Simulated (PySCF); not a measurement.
# RhN₆H₁₈ (+3): ligand-field states, spin distribution

Wanted: ligand-field states, spin distribution for RhN₆H₁₈ (+3).

Programs: PySCF 2.14.0, with routines of our own; each step states its level. All values are computed. Atoms count from 0.

### 1 The starting structure

25 atoms, charge 3, states of the metal's open shell are computed; geometry from: model start, shaken.

### 2 Geometry optimisation at PBE0-D3(BJ)/def2-SVP

Job settings and geometry (Å):

```
{"job": {"xc": "PBE0", "basis": "def2-SVP", "d3": "d3bj", "grid": 1, "maxiter": 45, "solvent": "water", "kind": "geom"}, "charge": 3, "metal": "Rh", "open_shell": "d6"}
Rh     0.000020     0.004480    -0.004110
N     -0.013360    -0.006820     2.080130
H      0.943260     0.020100     2.477950
H     -0.480490     0.823450     2.490690
H     -0.469600    -0.830060     2.484900
N      0.010430    -0.020160    -2.101860
H     -0.970880    -0.019340    -2.512960
H      0.467650     0.797090    -2.481270
H      0.473530    -0.818910    -2.523090
N      2.086920    -0.000730     0.001700
H      2.462380     0.935190    -0.014680
H      2.473200    -0.455270     0.803990
H      2.484850    -0.457910    -0.824860
N     -2.096680     0.001660     0.000960
H     -2.503710    -0.941210     0.020380
H     -2.508540     0.484070     0.817900
H     -2.494960     0.501190    -0.804670
N     -0.017990     2.096120     0.008650
H     -0.002830     2.495580     0.941360
H      0.826110     2.506910    -0.481310
H     -0.813060     2.478390    -0.469270
N     -0.017810    -2.103690    -0.002940
H      0.013480    -2.468160    -0.962210
H      0.804190    -2.475630     0.441290
H     -0.823050    -2.486800     0.490030
```

On the command line:

```sh
OMP_NUM_THREADS=1 python lf_run.py task.json out
```

The driver reads the jobs from task.json and runs them one after another.

The log of the run:

```text
step   0  E = -449.03985397  max force = 0.038439
step   1  E = -449.04606984  max force = 0.005985
step   2  E = -449.04662152  max force = 0.003169
step   3  E = -449.04673398  max force = 0.000785
step   4  E = -449.04676222  max force = 0.000660
step   5  E = -449.04677525  max force = 0.001138
step   6  E = -449.04674271  max force = 0.001698
step   7  E = -449.04673049  max force = 0.001093
step   8  E = -449.04674837  max force = 0.000398
step   9  E = -449.04672797  max force = 0.000251
step  10  E = -449.04674692  max force = 0.000197
step  11  E = -449.04674406  max force = 0.000094
optimisation converged
```

It took 11 min on 1 thread of Arm Neoverse V2, shared host; peak memory 2.1 GiB.

The steps of the relaxation:

| step | energy from step 0 (eV) | largest force component (eV/Å) |
| --- | --- | --- |
| 0 | 0.0000 | 1.9766 |
| 1 | -0.1691 | 0.3078 |
| 2 | -0.1842 | 0.1630 |
| 3 | -0.1872 | 0.0404 |
| 4 | -0.1880 | 0.0339 |
| 5 | -0.1883 | 0.0585 |
| 6 | -0.1875 | 0.0873 |
| 7 | -0.1871 | 0.0562 |
| 8 | -0.1876 | 0.0205 |
| 9 | -0.1871 | 0.0129 |
| 10 | -0.1876 | 0.0101 |
| 11 | -0.1875 | 0.0048 |

Distances of close pairs at the start and the end, largest changes first:

```
   bond  before (Å)  after (Å)  change (Å)
  N5–H6       1.064      1.023      -0.041
Rh0–N21       2.108      2.068      -0.040
N17–H19       1.059      1.023      -0.036
 Rh0–N5       2.098      2.068      -0.030
Rh0–N13       2.097      2.068      -0.029
Rh0–N17       2.092      2.068      -0.024
 N9–H11       1.000      1.023      +0.023
N17–H20       1.003      1.023      +0.020
```

The end geometry:

```csv
atom,x (Å),y (Å),z (Å)
Rh0,-0.0066,0.0026,-0.0047
N1,-0.0720,0.0516,2.0618
H2,0.8533,0.0990,2.4954
H3,-0.5901,0.8558,2.4248
H4,-0.5278,-0.7735,2.4600
N5,0.0596,-0.0463,-2.0711
H6,-0.8655,-0.0874,-2.5057
H7,0.5215,0.7759,-2.4685
H8,0.5728,-0.8538,-2.4338
N9,2.0598,-0.0709,0.0334
H10,2.4984,0.8528,0.0614
H11,2.4247,-0.5763,0.8449
H12,2.4503,-0.5439,-0.7857
N13,-2.0730,0.0747,-0.0433
H14,-2.5111,-0.8492,-0.0740
H15,-2.4644,0.5452,0.7769
H16,-2.4383,0.5820,-0.8534
N17,0.0362,2.0689,-0.0813
H18,0.0771,2.5082,0.8416
H19,0.8418,2.4317,-0.5973
H20,-0.7881,2.4610,-0.5438
N21,-0.0506,-2.0637,0.0710
H22,-0.0978,-2.5021,-0.8520
H23,0.7763,-2.4568,0.5281
H24,-0.8532,-2.4259,0.5921
```

| at the end point | value |
| --- | --- |
| point group (found at 0.08 Å tolerance) | S6 |
| rotational constants (GHz, main isotopes) | 1.572, 1.571, 1.539 |

### 3 Ligand-field states: state-averaged CASSCF in water

Job settings and geometry (Å):

```
{"job": {"kind": "lf", "basis": {"metal": "x2c-TZVPall", "ligand": "x2c-SVPall"}, "nevpt": true, "solvent": "water"}, "charge": 3, "metal": "Rh", "open_shell": "d6"}
Rh     0.000000     0.000000     0.000000
N      2.067984    -0.014813    -0.014813
H      2.480663     0.919667     0.038356
H      2.467796    -0.539727     0.767212
H      2.451035    -0.444437    -0.860876
N     -2.067984     0.014813     0.014813
H     -2.480663    -0.919667    -0.038356
H     -2.451035     0.444437     0.860876
H     -2.467796     0.539727    -0.767212
N     -0.014813     2.067984    -0.014813
H      0.038356     2.480663     0.919667
H      0.767212     2.467796    -0.539727
H     -0.860876     2.451035    -0.444437
N      0.014813    -2.067984     0.014813
H     -0.038356    -2.480663    -0.919667
H      0.860876    -2.451035     0.444437
H     -0.767212    -2.467796     0.539727
N     -0.014813    -0.014813     2.067984
H      0.919667     0.038356     2.480663
H     -0.539727     0.767212     2.467796
H     -0.444437    -0.860876     2.451035
N      0.014813     0.014813    -2.067984
H     -0.919667    -0.038356    -2.480663
H      0.444437     0.860876    -2.451035
H      0.539727    -0.767212    -2.467796
```

With the program's defaults for keys left out, this is: state-averaged CASSCF of the metal d shell, SC-NEVPT2 on the averaged canonical orbitals, state-interaction spin-orbit coupling.

The log of the run:

```text
basis functions 237, electrons 102, active (6e, 5o)
stage 1: DIIS on the effective Fock matrix, level shift 0.30
cycle   1  E = -5115.9548759941  dE = -5.116e+03  max|g| = 1.851e+00
cycle   2  E = -5117.4711233247  dE = -1.516e+00  max|g| = 7.471e-01
cycle   3  E = -5116.7767710561  dE =  6.944e-01  max|g| = 5.708e-01
cycle   4  E = -5117.7225244866  dE = -9.458e-01  max|g| = 1.725e-01
cycle   5  E = -5117.8148352487  dE = -9.231e-02  max|g| = 4.573e-02
cycle   6  E = -5117.8165195484  dE = -1.684e-03  max|g| = 2.314e-02
cycle   7  E = -5117.8177807864  dE = -1.261e-03  max|g| = 1.365e-02
cycle   8  E = -5117.8181777004  dE = -3.969e-04  max|g| = 5.473e-03
cycle   9  E = -5117.8182295097  dE = -5.181e-05  max|g| = 3.334e-03
cycle  10  E = -5117.8182568080  dE = -2.730e-05  max|g| = 6.201e-04
cycle  11  E = -5117.8182595080  dE = -2.700e-06  max|g| = 4.320e-04
cycle  12  E = -5117.8182599966  dE = -4.886e-07  max|g| = 2.265e-04
cycle  13  E = -5117.8182601107  dE = -1.141e-07  max|g| = 1.300e-04
cycle  14  E = -5117.8182601404  dE = -2.970e-08  max|g| = 7.118e-05
cycle  15  E = -5117.8182601483  dE = -7.896e-09  max|g| = 3.854e-05
cycle  16  E = -5117.8182601501  dE = -1.880e-09  max|g| = 2.017e-05
cycle  17  E = -5117.8182601508  dE = -6.085e-10  max|g| = 1.032e-05
cycle  18  E = -5117.8182601509  dE = -1.392e-10  max|g| = 5.217e-06
converged average energy = -5117.8182601509

 mult deg   label        CASSCF/cm-1   NEVPT2/cm-1
   1   1   1Ag                 0.0           0.0
   3   1   3Ag             23215.4       33507.1
   3   2   3Eg             23282.2       33598.1
   3   1   3Ag             28532.4       37956.1
   3   2   3Eg             28490.6       37957.3
   1   1   1Ag             29018.6       38765.8
   1   2   1Eg             29083.7       38850.6
   1   2   1Eg             39014.1       46976.0
   1   1   1Ag             39164.5       47076.3
   5   1   5Ag             39222.7       59386.8
   5   2   5Eg             39509.3       59689.6
   3   2   3Eg             54177.3       71645.2
   3   1   3Ag             54290.1       71748.0
   3   1   3Ag             54630.5       72392.5
   3   2   3Eg             54858.2       72600.3
   3   1   3Ag             60033.5       76143.8
   3   2   3Eg             60041.0       76148.8
   3   2   3Eg             59104.5       76784.6
   3   1   3Ag             59347.8       77039.6
   3   2   3Eg             59216.7       77049.7
   1   1   1Ag             61532.3       78376.2
   1   2   1Eg             61815.5       78650.5
   1   2   1Eg             63113.9       79979.7
   1   1   1Ag             64415.1       81252.8
   1   1   1Ag             69196.1       84246.3
   1   2   1Eg             69331.7       84446.0
   1   1   1Ag             69417.5       85082.4
   1   2   1Eg             69482.6       85148.4
   1   1   1Ag             69952.4       85285.7
   3   1   3Ag             73016.1       85947.8
   3   2   3Eg             73262.7       86183.6
   3   1   3Ag             73774.8       90776.0
   1   2   1Eg             79071.1       92703.3
   1   2   1Eg             82734.2       95733.2
   1   1   1Ag             82899.7       95980.3
   5   2   5Eg             72831.9       98446.0
   1   2   1Eg             91083.9      106184.8
   3   2   3Eg             88056.0      111261.5
   1   1   1Ag             96997.5      112933.8
   3   1   3Ag             91662.2      115047.3
   3   2   3Eg             91834.5      115212.6
   3   2   3Eg             92576.3      115934.4
   3   1   3Ag             92827.0      116171.8
   3   1   3Ag             93471.4      116676.1
   3   2   3Eg             96180.8      118339.7
   3   1   3Ag             99845.3      119837.9
   1   2   1Eg             99557.7      121075.5
   1   1   1Ag             99891.8      121323.9
   1   1   1Ag             99542.3      121427.7
   1   1   1Ag            102112.7      123472.9
   1   2   1Eg            102332.7      123678.5
   1   2   1Eg            109591.3      124618.4
   1   1   1Ag            111218.7      126287.1
   3   1   3Ag            109816.1      129344.7
   3   2   3Eg            110097.5      129634.1
   3   2   3Eg            110829.4      130332.6
   3   1   3Ag            110876.6      130456.8
   1   2   1Eg            117106.1      135381.4
   1   1   1Ag            117255.3      135405.8
   1   1   1Ag            117751.2      137586.6

spin-orbit levels / cm-1
      0.00  x1  1Ag 0.99
  33019.98  x2  3Eg 0.51 3Ag 0.44
  33107.10  x1  3Ag 0.68 3Eg 0.30
  33157.21  x2  3Eg 0.89 3Ag 0.09
  33885.14  x2  3Eg 0.52 3Ag 0.42 3Eg 0.03
  33927.18  x1  3Eg 0.94
  34525.20  x1  3Eg 0.68 3Ag 0.30
  37233.80  x1  3Ag 0.48 3Eg 0.25 1Ag 0.21
  37245.76  x2  3Eg 0.61 1Eg 0.21 3Ag 0.13
  37850.32  x2  3Eg 0.63 3Ag 0.31 3Eg 0.03
  38564.99  x1  3Eg 0.98
  38581.07  x2  3Eg 0.49 3Ag 0.49
  38965.13  x1  3Eg 0.64 3Ag 0.36
  39413.94  x1  1Ag 0.77 3Ag 0.13 3Eg 0.09
  39503.65  x2  1Eg 0.78 3Eg 0.18 3Ag 0.03
  47110.10  x2  1Eg 0.99
  47206.53  x1  1Ag 0.99
  58762.42  x1  5Eg 0.50 5Ag 0.49
  58793.67  x2  5Eg 0.58 5Ag 0.42
  59374.14  x2  5Ag 0.78 5Eg 0.21
  59561.50  x2  5Eg 0.83 5Ag 0.16
  59609.94  x1  5Eg 0.99
  60370.90  x1  5Ag 0.50 5Eg 0.49
  60386.37  x2  5Eg 0.58 5Ag 0.41
  60430.57  x2  5Eg 0.78 5Ag 0.22
  60499.67  x1  5Eg 0.99
  60500.36  x1  5Eg 0.99
  71266.90  x2  3Eg 0.57 3Ag 0.22 3Eg 0.13
  71598.56  x2  3Eg 0.76 3Eg 0.09 3Ag 0.08
  71599.20  x1  3Eg 0.50 3Ag 0.39 3Eg 0.11
```

Run time: 40 s. Hardware: 1 thread of Arm Neoverse V2, shared host; peak memory 1.1 GiB.

Warnings kept with the result: strongly covalent, metal-shell active space is small for this complex.

Key values:

```csv
quantity,value
spin-orbit constant ζ,1210 cm⁻¹
```

Powder susceptibility:

```
T (K)  χT (cm³ K/mol)  μ(eff)
    2           0.000    0.03
    5           0.000    0.04
   10           0.001    0.06
   20           0.001    0.09
   30           0.002    0.11
   50           0.002    0.14
   75           0.004    0.17
  100           0.005    0.20
  150           0.007    0.24
  200           0.010    0.28
  250           0.012    0.31
  300           0.015    0.34
```

Orbitals, density, ELF and potential are computed afterwards from the orbital file.

### 4 Spin distribution: unrestricted DFT, spin states

The job, as its differences from that of step 3:

```diff
@@ -1,2 +1,2 @@
-{"job": {"kind": "lf", "basis": {"metal": "x2c-TZVPall", "ligand": "x2c-SVPall"}, "nevpt": true, "solvent": "water"}, "charge": 3, "metal": "Rh", "open_shell": "d6"}
+{"job": {"kind": "spin", "xc": "TPSSh"}, "charge": 3, "metal": "Rh", "open_shell": "d6"}
 Rh     0.000000     0.000000     0.000000
```

Method: unrestricted DFT energies of the spin multiplicities at one geometry, beside CASSCF and NEVPT2 of the metal shell.

The log of the run:

```text
multiplicity 5
final grid: 176872 points
cycle   1  E = -5122.2220782388  dE = -4.850e-02  |g| = 1.295e-01  |ddm| = 6.521e-01
cycle   2  E = -5122.2137999199  dE =  8.278e-03  |g| = 2.020e-01  |ddm| = 4.981e-01
cycle   3  E = -5122.2280301257  dE = -1.423e-02  |g| = 3.346e-02  |ddm| = 2.967e-01
cycle   4  E = -5122.2281677059  dE = -1.376e-04  |g| = 1.399e-02  |ddm| = 2.633e-02
cycle   5  E = -5122.2282439346  dE = -7.623e-05  |g| = 3.107e-03  |ddm| = 1.163e-02
cycle   6  E = -5122.2282479525  dE = -4.018e-06  |g| = 3.925e-04  |ddm| = 4.387e-03
cycle   7  E = -5122.2282480680  dE = -1.155e-07  |g| = 9.944e-05  |ddm| = 7.637e-04
converged SCF energy = -5122.2282480680
multiplicity 3
final grid: 176872 points
cycle   1  E = -5122.3454651568  dE = -6.187e-02  |g| = 1.479e-01  |ddm| = 7.089e-01
cycle   2  E = -5122.3413399853  dE =  4.125e-03  |g| = 1.647e-01  |ddm| = 2.509e-01
cycle   3  E = -5122.3512822112  dE = -9.942e-03  |g| = 4.509e-02  |ddm| = 1.385e-01
cycle   4  E = -5122.3519000346  dE = -6.178e-04  |g| = 3.225e-02  |ddm| = 6.455e-02
cycle   5  E = -5122.3523194470  dE = -4.194e-04  |g| = 6.343e-03  |ddm| = 3.499e-02
cycle   6  E = -5122.3526263487  dE = -3.069e-04  |g| = 5.644e-03  |ddm| = 5.463e-02
cycle   7  E = -5122.3528479279  dE = -2.216e-04  |g| = 5.207e-03  |ddm| = 4.314e-02
cycle   8  E = -5122.3533387894  dE = -4.909e-04  |g| = 4.520e-03  |ddm| = 1.079e-01
cycle   9  E = -5122.3535281376  dE = -1.893e-04  |g| = 3.936e-03  |ddm| = 4.800e-02
cycle  10  E = -5122.3539314449  dE = -4.033e-04  |g| = 1.018e-02  |ddm| = 2.531e-01
cycle  11  E = -5122.3539438648  dE = -1.242e-05  |g| = 2.311e-03  |ddm| = 8.907e-02
cycle  12  E = -5122.3539794392  dE = -3.557e-05  |g| = 2.911e-03  |ddm| = 4.224e-02
cycle  13  E = -5122.3539884608  dE = -9.022e-06  |g| = 1.422e-03  |ddm| = 2.177e-02
cycle  14  E = -5122.3539914461  dE = -2.985e-06  |g| = 1.558e-03  |ddm| = 1.337e-02
cycle  15  E = -5122.3539945845  dE = -3.138e-06  |g| = 1.930e-03  |ddm| = 1.029e-02
cycle  16  E = -5122.3540016495  dE = -7.065e-06  |g| = 2.083e-04  |ddm| = 1.868e-02
cycle  17  E = -5122.3540017524  dE = -1.029e-07  |g| = 1.796e-04  |ddm| = 3.084e-03
converged SCF energy = -5122.3540017524
multiplicity 1
final grid: 176872 points
cycle   1  E = -5122.4710919445  dE = -4.797e-02  |g| = 2.949e-01  |ddm| = 6.063e-01
cycle   2  E = -5122.3409939601  dE =  1.301e-01  |g| = 7.226e-01  |ddm| = 5.128e-01
cycle   3  E = -5122.4917100357  dE = -1.507e-01  |g| = 9.402e-02  |ddm| = 4.244e-01
cycle   4  E = -5122.4946966642  dE = -2.987e-03  |g| = 1.716e-02  |ddm| = 8.417e-02
cycle   5  E = -5122.4948105816  dE = -1.139e-04  |g| = 2.789e-03  |ddm| = 1.201e-02
cycle   6  E = -5122.4948133314  dE = -2.750e-06  |g| = 2.356e-04  |ddm| = 2.047e-03
cycle   7  E = -5122.4948133561  dE = -2.462e-08  |g| = 4.313e-05  |ddm| = 3.287e-04
converged SCF energy = -5122.4948133561
```

Wall time 4.7 min (1 thread of Arm Neoverse V2, shared host); peak memory 1.4 GiB.

### 5 Spin distribution: unrestricted DFT, spin states

The job, as its differences from that of step 4:

```diff
@@ -1,2 +1,2 @@
-{"job": {"kind": "spin", "xc": "TPSSh"}, "charge": 3, "metal": "Rh", "open_shell": "d6"}
+{"job": {"kind": "spin", "xc": "B3LYP"}, "charge": 3, "metal": "Rh", "open_shell": "d6"}
 Rh     0.000000     0.000000     0.000000
```

With the program's defaults for keys left out, this is: unrestricted DFT energies of the spin multiplicities at one geometry, beside CASSCF and NEVPT2 of the metal shell.

The log of the run:

```text
multiplicity 5
final grid: 176872 points
cycle   1  E = -5122.1961097341  dE = -5.371e-02  |g| = 1.332e-01  |ddm| = 7.050e-01
cycle   2  E = -5122.1926778087  dE =  3.432e-03  |g| = 1.562e-01  |ddm| = 4.460e-01
cycle   3  E = -5122.2022125352  dE = -9.535e-03  |g| = 2.964e-02  |ddm| = 2.607e-01
cycle   4  E = -5122.2023331440  dE = -1.206e-04  |g| = 1.139e-02  |ddm| = 3.137e-02
cycle   5  E = -5122.2023753863  dE = -4.224e-05  |g| = 3.602e-03  |ddm| = 9.155e-03
cycle   6  E = -5122.2023806384  dE = -5.252e-06  |g| = 3.961e-04  |ddm| = 5.497e-03
cycle   7  E = -5122.2023807498  dE = -1.114e-07  |g| = 9.291e-05  |ddm| = 8.900e-04
converged SCF energy = -5122.2023807498
multiplicity 3
final grid: 176872 points
cycle   1  E = -5122.3128113887  dE = -6.270e-02  |g| = 1.804e-01  |ddm| = 7.602e-01
cycle   2  E = -5122.3028901227  dE =  9.921e-03  |g| = 2.367e-01  |ddm| = 2.837e-01
cycle   3  E = -5122.3218906810  dE = -1.900e-02  |g| = 5.752e-02  |ddm| = 1.618e-01
cycle   4  E = -5122.3229596905  dE = -1.069e-03  |g| = 2.417e-02  |ddm| = 7.324e-02
cycle   5  E = -5122.3232957429  dE = -3.361e-04  |g| = 6.126e-03  |ddm| = 3.094e-02
cycle   6  E = -5122.3236513972  dE = -3.557e-04  |g| = 5.321e-03  |ddm| = 4.472e-02
cycle   7  E = -5122.3238953562  dE = -2.440e-04  |g| = 5.053e-03  |ddm| = 3.381e-02
cycle   8  E = -5122.3244377067  dE = -5.424e-04  |g| = 4.660e-03  |ddm| = 8.260e-02
cycle   9  E = -5122.3247986357  dE = -3.609e-04  |g| = 4.052e-03  |ddm| = 6.672e-02
cycle  10  E = -5122.3255661370  dE = -7.675e-04  |g| = 1.494e-02  |ddm| = 3.294e-01
cycle  11  E = -5122.3256080342  dE = -4.190e-05  |g| = 6.083e-03  |ddm| = 8.020e-02
cycle  12  E = -5122.3256580550  dE = -5.002e-05  |g| = 4.296e-03  |ddm| = 5.651e-02
cycle  13  E = -5122.3256671146  dE = -9.060e-06  |g| = 3.379e-03  |ddm| = 1.129e-02
cycle  14  E = -5122.3256737599  dE = -6.645e-06  |g| = 1.976e-03  |ddm| = 8.726e-03
cycle  15  E = -5122.3256764725  dE = -2.713e-06  |g| = 6.720e-04  |ddm| = 1.176e-02
cycle  16  E = -5122.3256765414  dE = -6.897e-08  |g| = 9.034e-04  |ddm| = 1.421e-02
converged SCF energy = -5122.3256765414
multiplicity 1
final grid: 176872 points
cycle   1  E = -5122.4323077235  dE = -4.659e-02  |g| = 3.228e-01  |ddm| = 6.700e-01
cycle   2  E = -5122.3099785481  dE =  1.223e-01  |g| = 7.187e-01  |ddm| = 5.314e-01
cycle   3  E = -5122.4595923013  dE = -1.496e-01  |g| = 9.112e-02  |ddm| = 4.178e-01
cycle   4  E = -5122.4623490527  dE = -2.757e-03  |g| = 1.501e-02  |ddm| = 8.199e-02
cycle   5  E = -5122.4624354769  dE = -8.642e-05  |g| = 2.279e-03  |ddm| = 1.110e-02
cycle   6  E = -5122.4624372584  dE = -1.782e-06  |g| = 1.230e-04  |ddm| = 1.785e-03
cycle   7  E = -5122.4624372665  dE = -8.056e-09  |g| = 4.970e-05  |ddm| = 1.794e-04
converged SCF energy = -5122.4624372665
```

Run time: 2.9 min. Hardware: 1 thread of Arm Neoverse V2, shared host; peak memory 1.4 GiB.

(Continued in part 2 of 2.)
